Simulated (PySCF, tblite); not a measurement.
**C7H13BS: geometry, infrared bands and NMR shifts**

Aim: predict the infrared bands and NMR shifts of C7H13BS (`C#C[C@@H](C)B(C)CSC`).

Programs: tblite 0.8.0 and PySCF 2.14.0, with density-fitted response routines of our own. Each step states its level of theory. These are calculated values for one molecule in the gas phase, unless marked as measured. Atoms count from 0, in the outputs and in this text.

### 1 The starting structure

22 atoms, charge 0, multiplicity 1; geometry from: force field or distance geometry start.

Bonds of the start (Å): C0–C1 1.22, C1–C2 1.47, C2–C3 1.50, C2–B4 1.58, B4–C5 1.61, B4–C6 1.59, C6–S7 1.81, S7–C8 1.79, C0–H9 1.05, C2–H10 1.12, C3–H11 1.11, C3–H12 1.14, C3–H13 1.11, C5–H14 1.10, C5–H15 1.09, C5–H16 1.11, C6–H17 1.12, C6–H18 1.10, C8–H19 1.13, C8–H20 1.12, C8–H21 1.10.

### 2 Relaxing the molecule with GFN2-xTB

The job: settings as JSON, then the geometry in Å.

```
{"job": {"kind": "relax", "xc": "GFN2-xTB", "basis": "xTB"}, "charge": 0, "multiplicity": 1}
C     -3.049900    -1.559300     0.134400
C     -2.372700    -0.588000    -0.169400
C     -1.534700     0.560600    -0.523500
C     -1.956100     1.772200     0.254000
B     -0.026200     0.185500    -0.229700
C      0.210600    -1.245100     0.461300
C      1.149400     0.691300    -1.178600
S      2.491000    -0.512000    -1.069300
C      3.228100    -0.521700     0.563600
H     -3.663400    -2.365500     0.393200
H     -1.662700     0.762400    -1.612900
H     -2.785800     2.320100    -0.241600
H     -2.338300     1.426200     1.266800
H     -1.097100     2.468100     0.373100
H      0.307900    -1.117300     1.552700
H      1.125900    -1.689400     0.059600
H     -0.606100    -1.947200     0.195700
H      1.546900     1.615300    -0.690100
H      0.823500     0.886300    -2.208900
H      3.644700    -1.550200     0.759700
H      4.041400     0.246600     0.568200
H      2.513200    -0.220400     1.340900
```

The run is started by

```
$ OMP_NUM_THREADS=1 python probes_run.py task.json out
```

One launch serves the whole session: the jobs run in the order shown.

What it wrote:

```text
step      E/eV     max force
  0    -706.18592    2.776
  1    -706.38999    7.280
  2    -706.66060    2.184
  3    -706.79725    0.971
  4    -706.88859    0.618
  5    -706.95403    0.712
  6    -707.00147    0.484
  7    -707.03914    0.435
  8    -707.07192    0.428
  9    -707.09908    0.398
 10    -707.11974    0.303
 11    -707.13485    0.326
 12    -707.14779    0.289
 13    -707.15997    0.313
 14    -707.17125    0.262
 15    -707.18133    0.261
 16    -707.19046    0.236
 17    -707.19965    0.232
 18    -707.20979    0.251
 19    -707.21977    0.256
 20    -707.22851    0.232
 21    -707.23638    0.239
 22    -707.24388    0.284
 23    -707.25163    0.243
 24    -707.25946    0.195
 25    -707.26638    0.197
 26    -707.27264    0.220
 27    -707.28018    0.278
 28    -707.29006    0.273
 29    -707.30021    0.266
 30    -707.30721    0.172
 31    -707.31174    0.146
 32    -707.31570    0.151
 33    -707.31906    0.155
 34    -707.32143    0.098
 35    -707.32289    0.088
 36    -707.32415    0.096
 37    -707.32561    0.130
 38    -707.32713    0.122
 39    -707.32837    0.073
 40    -707.32931    0.074
 41    -707.33022    0.078
 42    -707.33143    0.100
 43    -707.33287    0.099
 44    -707.33445    0.086
 45    -707.33597    0.088
 46    -707.33743    0.102
 47    -707.33868    0.078
 48    -707.33953    0.052
 49    -707.34003    0.053
 50    -707.34039    0.049
 51    -707.34076    0.052
 52    -707.34119    0.057
 53    -707.34167    0.071
 54    -707.34215    0.084
 55    -707.34260    0.053
 56    -707.34305    0.050
 57    -707.34358    0.069
 58    -707.34432    0.092
 59    -707.34527    0.099
 60    -707.34613    0.067
 61    -707.34679    0.055
 62    -707.34744    0.091
 63    -707.34812    0.096
 64    -707.34873    0.062
 65    -707.34916    0.040
 66    -707.34954    0.068
 67    -707.35007    0.115
 68    -707.35092    0.132
 69    -707.35178    0.099
 70    -707.35238    0.048
 71    -707.35284    0.056
 72    -707.35353    0.098
 73    -707.35463    0.117
 74    -707.35628    0.114
 75    -707.35769    0.085
 76    -707.35870    0.090
 77    -707.35955    0.083
 78    -707.36078    0.077
 79    -707.36295    0.078
 80    -707.36412    0.083
 81    -707.36552    0.094
 82    -707.36693    0.103
 83    -707.36831    0.120
 84    -707.36958    0.165
 85    -707.37128    0.072
 86    -707.37236    0.070
 87    -707.37390    0.078
 88    -707.37595    0.092
 89    -707.37825    0.103
 90    -707.38002    0.075
 91    -707.38097    0.118
 92    -707.38201    0.079
 93    -707.38334    0.069
 94    -707.38609    0.131
 95    -707.38684    0.069
 96    -707.38766    0.078
 97    -707.38848    0.054
 98    -707.38921    0.058
 99    -707.38981    0.050
100    -707.39015    0.043
101    -707.39048    0.039
102    -707.39086    0.044
103    -707.39148    0.053
104    -707.39217    0.052
105    -707.39289    0.048
106    -707.39354    0.131
107    -707.39414    0.111
108    -707.39472    0.063
109    -707.39539    0.033
110    -707.39560    0.049
111    -707.39588    0.051
112    -707.39619    0.047
113    -707.39662    0.029
114    -707.39678    0.031
115    -707.39703    0.028
116    -707.39721    0.030
117    -707.39741    0.029
118    -707.39758    0.036
119    -707.39781    0.045
120    -707.39814    0.043
121    -707.39863    0.053
122    -707.39925    0.064
123    -707.39987    0.062
124    -707.40043    0.056
125    -707.40092    0.055
126    -707.40143    0.056
127    -707.40193    0.059
128    -707.40235    0.053
129    -707.40266    0.050
130    -707.40296    0.037
131    -707.40330    0.040
132    -707.40364    0.038
133    -707.40392    0.037
134    -707.40418    0.037
135    -707.40447    0.039
136    -707.40493    0.069
137    -707.40565    0.091
138    -707.40666    0.101
139    -707.40777    0.089
140    -707.40918    0.091
141    -707.41094    0.130
142    -707.41382    0.192
143    -707.41482    0.340
144    -707.41854    0.105
145    -707.42038    0.176
146    -707.42328    0.081
147    -707.42551    0.128
148    -707.42736    0.091
149    -707.43023    0.093
150    -707.43244    0.105
151    -707.43441    0.138
152    -707.43648    0.099
153    -707.43779    0.080
154    -707.43912    0.088
155    -707.44076    0.102
156    -707.44195    0.087
157    -707.44290    0.058
158    -707.44361    0.058
159    -707.44430    0.072
160    -707.44530    0.095
161    -707.44693    0.061
162    -707.44771    0.076
163    -707.44840    0.052
164    -707.44906    0.054
165    -707.44969    0.071
166    -707.45062    0.100
167    -707.45160    0.065
168    -707.45246    0.066
169    -707.45301    0.069
170    -707.45425    0.092
171    -707.45518    0.109
172    -707.45591    0.053
173    -707.45640    0.062
174    -707.45691    0.053
175    -707.45742    0.069
176    -707.45784    0.053
177    -707.45816    0.060
178    -707.45847    0.052
179    -707.45881    0.056
180    -707.45921    0.059
181    -707.45962    0.038
182    -707.45994    0.033
183    -707.46018    0.041
184    -707.46038    0.033
185    -707.46055    0.022
186    -707.46068    0.020
187    -707.46078    0.021
188    -707.46088    0.023
189    -707.46100    0.025
190    -707.46113    0.025
191    -707.46126    0.027
192    -707.46139    0.026
193    -707.46156    0.026
194    -707.46178    0.034
195    -707.46205    0.037
196    -707.46234    0.039
197    -707.46264    0.046
198    -707.46296    0.050
199    -707.46332    0.039
200    -707.46356    0.044
201    -707.46376    0.021
202    -707.46385    0.018
203    -707.46394    0.022
204    -707.46404    0.022
205    -707.46415    0.021
206    -707.46422    0.016
207    -707.46428    0.013
208    -707.46432    0.018
209    -707.46435    0.013
210    -707.46437    0.016
211    -707.46438    0.010
212    -707.46440    0.017
213    -707.46443    0.018
214    -707.46446    0.012
215    -707.46449    0.010
216    -707.46452    0.016
217    -707.46456    0.021
218    -707.46463    0.022
219    -707.46471    0.022
220    -707.46482    0.019
221    -707.46493    0.021
222    -707.46504    0.022
223    -707.46513    0.023
224    -707.46521    0.020
225    -707.46527    0.016
226    -707.46530    0.011
227    -707.46532    0.008
```

The steps of the relaxation: (not every step is listed)

```csv
step,energy from step 0 (eV),largest force (eV/Å)
0,0.0000,2.7760
1,-0.2041,7.2800
2,-0.4747,2.1837
3,-0.6113,0.9711
4,-0.7027,0.6182
5,-0.7681,0.7115
6,-0.8156,0.4837
7,-0.8532,0.4352
8,-0.8860,0.4283
29,-1.1143,0.2660
50,-1.1545,0.0493
71,-1.1669,0.0559
92,-1.1961,0.0793
113,-1.2107,0.0285
134,-1.2183,0.0368
155,-1.2548,0.1024
176,-1.2719,0.0529
197,-1.2767,0.0461
218,-1.2787,0.0222
222,-1.2791,0.0221
223,-1.2792,0.0230
224,-1.2793,0.0203
225,-1.2794,0.0157
226,-1.2794,0.0109
227,-1.2794,0.0079
```

Distances of close pairs at the start and the end, largest changes first:

```csv
bond,before (Å),after (Å),change (Å)
C3–H12,1.136,1.088,-0.048
C2–C3,1.500,1.544,+0.044
C8–H19,1.127,1.085,-0.042
B4–C5,1.606,1.567,-0.039
C8–H20,1.119,1.087,-0.032
C6–S7,1.805,1.837,+0.032
C6–H17,1.118,1.092,-0.026
C0–C1,1.222,1.197,-0.026
```

The next job starts from the end point, and lists it.

### 3 Harmonic vibrations with GFN2-xTB

The job: settings as JSON, then the geometry in Å.

```
{"job": {"kind": "ir", "xc": "GFN2-xTB", "basis": "xTB"}, "charge": 0, "multiplicity": 1}
C     -3.432656    -0.931924     0.404401
C     -2.483535    -0.321331     0.005747
C     -1.324809     0.426089    -0.448153
C     -1.044023     1.568985     0.551652
B     -0.022042    -0.479264    -0.640496
C      0.044859    -1.933091    -0.059068
C      1.188006     0.128242    -1.452805
S      2.843012    -0.253035    -0.752284
C      2.655061     0.518044     0.879050
H     -4.268479    -1.469137     0.740826
H     -1.592133     0.892894    -1.406314
H     -1.925187     2.197566     0.662783
H     -0.789009     1.162799     1.528253
H     -0.218673     2.186061     0.204951
H     -0.283975    -1.972199     0.979046
H      1.026779    -2.395730    -0.127491
H     -0.658432    -2.566859    -0.600734
H      1.155147     1.207792    -1.612707
H      1.224076    -0.339874    -2.439680
H      3.600012     0.392885     1.397680
H      2.437997     1.576113     0.758434
H      1.857595     0.023575     1.426058
```

What it wrote:

```text
mode    cm-1     km/mol
  1      17.2      0.73
  2      50.1      0.66
  3      76.8      4.37
  4      94.4      2.45
  5     105.0      0.73
  6     145.7      0.47
  7     161.0      0.90
  8     171.2      1.22
  9     186.8      0.42
 10     207.4      0.96
 11     249.6      1.36
 12     270.6      0.40
 13     308.6      0.24
 14     397.4      1.68
 15     470.3      2.22
 16     479.2      3.90
 17     625.5     16.91
 18     665.4     15.79
 19     668.5      9.33
 20     715.9      2.33
 21     720.7      1.81
 22     740.0     13.95
 23     822.5     86.95
 24     849.9      6.13
 25     912.0      4.56
 26     938.4      7.80
 27     945.5      2.74
 28     983.4     46.68
 29    1051.3     88.05
 30    1054.8      5.29
 31    1068.0     47.54
 32    1107.7     49.00
 33    1153.2     88.00
 34    1211.3     26.52
 35    1223.9     42.50
 36    1274.5      9.74
 37    1316.9      2.87
 38    1387.7     48.79
 39    1400.8      0.40
 40    1428.0      5.58
 41    1451.9      5.49
 42    1453.9      6.37
 43    1470.0      2.13
 44    1479.0      1.11
 45    1496.2      3.05
 46    1505.9      4.77
 47    2289.8     26.93
 48    2886.2     36.99
 49    2951.0     25.43
 50    2967.4      4.96
 51    2993.6     15.57
 52    3017.3     15.87
 53    3017.7      9.21
 54    3025.0     33.21
 55    3027.7      8.62
 56    3031.9     43.43
 57    3036.7     30.93
 58    3037.6     27.18
 59    3059.6      6.20
 60    3394.4      1.30
```

Which atoms move in the most intense modes:

```csv
cm⁻¹,km/mol,atoms
822,87.0,"H16 24 %, B4 22 %, C5 12 %"
983,46.7,"H10 29 %, H11 23 %, H12 20 %"
1051,88.0,"B4 15 %, H17 15 %, C2 13 %, H18 11 %"
1068,47.5,"C2 32 %, B4 18 %, C3 15 %"
1108,49.0,"H10 36 %, B4 18 %, C2 11 %"
1153,88.0,"B4 47 %, C6 14 %"
1388,48.8,"H16 31 %, H14 30 %, H15 21 %, C5 17 %"
3032,43.4,"H12 47 %, H13 41 %"
```

### 4 NMR shieldings: PBE0/pcSseg-1

Settings changed since step 3:

```diff
@@ -1,2 +1,2 @@
-{"job": {"kind": "ir", "xc": "GFN2-xTB", "basis": "xTB"}, "charge": 0, "multiplicity": 1}
+{"job": {"kind": "nmr", "xc": "PBE0", "basis": "pcSseg-1"}, "charge": 0, "multiplicity": 1}
 C     -3.432656    -0.931924     0.404401
```

With the program's defaults for keys left out, this is: GIAO PBE0/pcSseg-1 NMR shielding, non-relativistic, gas phase.

What it wrote:

```text
coarse grid: 18376 points
cycle   1  E = -696.8494145065  dE =  8.256e-01  |g| = 5.130e-01  |ddm| = 4.263e+00
cycle   2  E = -696.8602547021  dE = -1.084e-02  |g| = 4.810e-01  |ddm| = 1.109e+00
cycle   3  E = -696.9204113630  dE = -6.016e-02  |g| = 4.992e-02  |ddm| = 4.944e-01
cycle   4  E = -696.9208837467  dE = -4.724e-04  |g| = 2.703e-02  |ddm| = 8.687e-02
cycle   5  E = -696.9210261854  dE = -1.424e-04  |g| = 1.322e-02  |ddm| = 3.277e-02
cycle   6  E = -696.9210672346  dE = -4.105e-05  |g| = 3.696e-03  |ddm| = 1.177e-02
cycle   7  E = -696.9210704032  dE = -3.169e-06  |g| = 6.932e-04  |ddm| = 3.791e-03
final grid: 171248 points
cycle   8  E = -696.9759216379  dE = -5.725e-05  |g| = 1.000e-02  |ddm| = 6.614e-02
cycle   9  E = -696.9759089831  dE =  1.265e-05  |g| = 1.222e-02  |ddm| = 1.955e-02
cycle  10  E = -696.9759456704  dE = -3.669e-05  |g| = 2.257e-03  |ddm| = 1.185e-02
cycle  11  E = -696.9759469145  dE = -1.244e-06  |g| = 4.533e-04  |ddm| = 1.943e-03
cycle  12  E = -696.9759469629  dE = -4.836e-08  |g| = 1.358e-04  |ddm| = 5.731e-04
cycle  13  E = -696.9759469674  dE = -4.504e-09  |g| = 2.961e-05  |ddm| = 1.600e-04
cycle  14  E = -696.9759469676  dE = -2.119e-10  |g| = 7.996e-06  |ddm| = 4.004e-05
converged SCF energy = -696.9759469676

GIAO shielding tensors (ppm)
atom      isotropic    diamagn.    paramagn.     s11        s22        s33       span
  0 C      111.487     258.196    -146.709     41.957     45.311    247.192    205.234
  1 C       93.114     261.477    -168.363    -12.908     -2.611    294.862    307.770
  2 C      160.666     248.196     -87.530    148.508    161.535    171.955     23.447
  3 C      169.927     247.809     -77.882    152.636    170.275    186.869     34.234
  4 B        8.969     185.797    -176.829    -55.103    -31.717    113.725    168.828
  5 C      175.370     252.836     -77.466    150.190    183.934    191.987     41.797
  6 C      151.730     253.370    -101.640    135.349    151.107    168.733     33.384
  7 S      534.170    1055.087    -520.917    413.513    447.525    741.471    327.958
  8 C      163.952     251.652     -87.700    146.521    161.809    183.525     37.004
  9 H       30.160      34.446      -4.286     24.670     25.314     40.496     15.826
 10 H       29.365      29.535      -0.170     23.969     29.822     34.305     10.337
 11 H       30.042      28.779       1.263     25.684     28.024     36.418     10.734
 12 H       30.937      30.999      -0.062     28.082     29.237     35.491      7.409
 13 H       30.696      31.746      -1.050     25.510     30.024     36.554     11.044
 14 H       30.496      31.354      -0.858     26.857     29.985     34.647      7.790
 15 H       29.537      30.624      -1.086     24.406     29.862     34.345      9.939
 16 H       30.802      29.827       0.975     25.371     29.898     37.137     11.766
 17 H       28.986      32.366      -3.380     23.814     28.780     34.365     10.551
 18 H       29.897      30.068      -0.170     24.995     27.732     36.965     11.970
 19 H       29.919      28.469       1.451     24.801     26.427     38.530     13.729
 20 H       29.774      30.822      -1.048     26.221     27.146     35.954      9.732
 21 H       30.124      32.546      -2.422     25.099     30.090     35.183     10.085
```

It took 59 s on 1 thread of Arm Neoverse V2, shared host; peak memory 0.99 GiB.

The references, computed at this level on geometries of the same kind, shield at (ppm): ¹H TMS 31.72, ¹³C TMS 186.9, ¹¹B BF3·OEt2 100.1, ³³S CS2 504. Their shielding less the atom's gives the shift. The references are single molecules in the gas phase. Atoms listed in one row are averaged.

```csv
atoms,environment,σ (ppm),δ (ppm),δ scaled to CDCl3
C1,alkyne carbon,93.1,93.8,89.6
C0,terminal alkyne carbon,111.5,75.4,71.7
C6,sp3 CH2 bonded to B and S,151.7,35.2,28.0
C2,propargylic sp3 CH bonded to B,160.7,26.3,23.7
C8,methyl carbon bonded to S,164.0,23.0,16.1
C3,methyl carbon,169.9,17.0,14.7
C5,methyl carbon bonded to B,175.4,11.6,9.4
H17,hydrogen on an sp3 CH2 bonded to B and S,28.99,2.73,2.68
H10,hydrogen on a propargylic sp3 CH bonded to B,29.37,2.35,2.32
H18,hydrogen on an sp3 CH2 bonded to B and S,29.90,1.82,1.82
"H19, H20, H21",hydrogen on a methyl carbon bonded to S,29.94,1.78,1.78
H9,hydrogen on a terminal alkyne carbon,30.16,1.56,1.57
"H14, H15, H16",hydrogen on a methyl carbon bonded to B,30.28,1.44,1.46
"H11, H12, H13",hydrogen on a methyl carbon,30.56,1.16,1.20
B4,boron bonded to 3 C,9.0,91.1,–
S7,sulfide sulfur,534,-30,–
```

The scaled column applies a straight-line fit of computed shieldings to shifts measured in CDCl3, with any fitted terms for Cl, Br or S neighbours (root-mean-square error 0.16 ppm for H, 1.9 ppm for C).

Charges from the same density, by scheme (e):

```csv
atoms,Mulliken,IAO,Hirshfeld,ESP fit
C0,-0.43,-0.28,-0.13,-0.44
C1,0.30,-0.02,-0.03,-0.14
C2,-0.49,-0.26,-0.08,0.35
C3,-0.23,-0.39,-0.10,-0.53
B4,0.56,0.35,0.21,0.37
C5,-0.49,-0.58,-0.20,-0.24
C6,-0.54,-0.48,-0.14,-0.71
S7,-0.07,0.08,0.00,-0.10
C8,-0.40,-0.50,-0.12,-0.55
```

Mayer bond orders: C0–C1 2.53, C1–C2 1.04, C2–C3 1.04, C2–B4 0.88, B4–C5 1.12, B4–C6 0.94, C6–S7 1.00, S7–C8 1.01.

The fields below are evaluated on a grid from the run's orbitals.

Frontier orbitals at PBE0/pcSseg-1, with the share of their density that lies nearest to each atom:

```csv
orbital,energy (eV),lies on
HOMO,-6.25,S7 76 %
LUMO,-1.03,"B4 52 %; H16, H18 about 6 % each"
```

ELF in a plane through or near 6 of the atoms.

Ten even steps from '0' (0.00) to '9' (1.00):
```
0000000000000000000000000000
0000000000000000000000000000
0000000000000000000000000000
0000000000000001683000000000
0000000000005635999100000000
0000000276007875997000000000
0000001899306872681000000000
0000001899700354510244200000
0000001488400014435776300000
0000001455300013264765741000
0000001487200122156842994000
0000001376201773027847997000
0000002588302655203655872000
0000002688049656610121000000
0000002574089948950000000000
0000000010099947960000000000
0000000000047302310000000000
0000000000000000000000000000
0000000000000000000000000000
0000000000000000000000000000
```
The map spans 14.1 Å across and 10.3 Å up, centred on the molecule. Atoms in the plane (x, y in Å): C0 (3.5, -0.3), C3 (0.8, 1.8), C5 (0.3, -1.9), H11 (1.6, 2.6), H15 (-0.6, -2.5), H20 (-2.6, 1.3).

log10 of the density (e/Å³) in the same plane.

Ten even steps from '0' (-4.0) to '9' (1.7):
```
0000000000000000000000000000
0000000000000001100000000000
0000000000000122221000000000
0000000000012334443200000000
0000000122234455664310000000
0000012344334667765321100000
0000013455435678764332210000
0000124576544567654444321000
0000234677544456666665432000
0001235677644455667777643100
0001245677544555567798654100
0001235666545665556677654200
0000234566545676544555543100
0000124455456797643343321000
0000023444457777643322210000
0000012233356655542110000000
0000000011234444331000000000
0000000000012222210000000000
0000000000000111000000000000
0000000000000000000000000000
```
The map spans 14.1 Å across and 10.3 Å up, centred on the molecule. Atoms in the plane (x, y in Å): C0 (3.5, -0.3), C3 (0.8, 1.8), C5 (0.3, -1.9), H11 (1.6, 2.6), H15 (-0.6, -2.5), H20 (-2.6, 1.3).

On the surface of density 0.002 e/bohr³ the electrostatic potential runs from -1.06 V near S7 to 1.24 V near H9.

### 5 Summary of results

| quantity | value |
| --- | --- |
| strongest single infrared mode (GFN2-xTB) | 1051 cm⁻¹, 88 km/mol |
| zero-point energy (GFN2-xTB) | 111.9 kcal/mol |
| ¹³C shifts against TMS (PBE0/pcSseg-1) | 93.8, 75.4, 35.2, 26.3, 23.0, 17.0, 11.6 ppm |
| ¹H shifts against TMS (PBE0/pcSseg-1, means over atoms taken as alike) | 2.73, 2.35, 1.82, 1.78, 1.56, 1.44, 1.16 ppm |
| ¹¹B shifts against BF3·OEt2 (PBE0/pcSseg-1) | 91.1 ppm |
| ³³S shifts against CS2 (PBE0/pcSseg-1) | -30 ppm |
| surface potential, least and greatest | -1.06 V and 1.24 V |

What this shows: The optimisation took 227 steps and gained 1.279 eV; among the close pairs (by a distance rule), C3–H12 changed most, from 1.136 to 1.088 Å. All 60 modes are real, so the xTB geometry is a minimum. Unscaled tight-binding wavenumbers are off by several per cent, some by more. Its intensities can rank the bands wrongly. At PBE0/pcSseg-1: Shielding is most anisotropic at S7 (span 328 ppm, paramagnetic term -521 ppm). At PBE0/pcSseg-1, counted by nearest atom on the grid, the HOMO lies on S7 76 %, the LUMO on B4 52 %; H16, H18 about 6 % each.
